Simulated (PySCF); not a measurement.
# C3H9AlS: the cost of one run

Programs: PySCF 2.14.0, with density-fitted response routines of our own. Each step states its level of theory. These are calculated values for one molecule in the gas phase, unless marked as measured. Atoms are numbered from 0 throughout.

## Step 1: The molecule as given

14 atoms, charge 0, multiplicity 1; geometry from: PBE0-D3(BJ)/def2-SVP.

Bonds of the start (Å): C0–C1 1.51, C1–S2 1.84, S2–Al3 2.18, Al3–C4 1.95, C0–H5 1.10, C0–H6 1.10, C0–H7 1.10, C1–H8 1.10, C1–H9 1.10, Al3–H10 1.59, C4–H11 1.10, C4–H12 1.10, C4–H13 1.10.

## Step 2: Core-electron binding energies: SCAN, X2C

Job settings and geometry (Å):

```
{"job": {"kind": "xps"}, "charge": 0, "multiplicity": 1}
C     -2.449855    -0.142275    -0.109564
C     -1.633722    -0.302221     1.156494
S     -0.046290    -1.188306     0.877603
Al     1.302166     0.451786     0.367299
C      3.147996     0.022168    -0.095667
H     -3.426010     0.318539     0.113558
H     -1.930176     0.501496    -0.836311
H     -2.629245    -1.114800    -0.591193
H     -1.431346     0.673397     1.623521
H     -2.173395    -0.908433     1.899441
H      0.679262     1.915764     0.431564
H      3.726228     0.911638    -0.391207
H      3.188820    -0.700713    -0.927271
H      3.667561    -0.447972     0.756275
```

With the program's defaults for keys left out, this is: delta-SCF UKS SCAN, pcX-2 on the ionised atom, pcseg-1 elsewhere, spin-free X2C.

Command:

```sh
OMP_NUM_THREADS=1 python probes_run.py task.json out
```

The driver reads the jobs from task.json and runs them one after another.

Q: Estimate the wall time and peak memory of this first job on 1 thread of Arm Neoverse V1, shared host.

About 47 s, with a peak of 0.71 GiB.
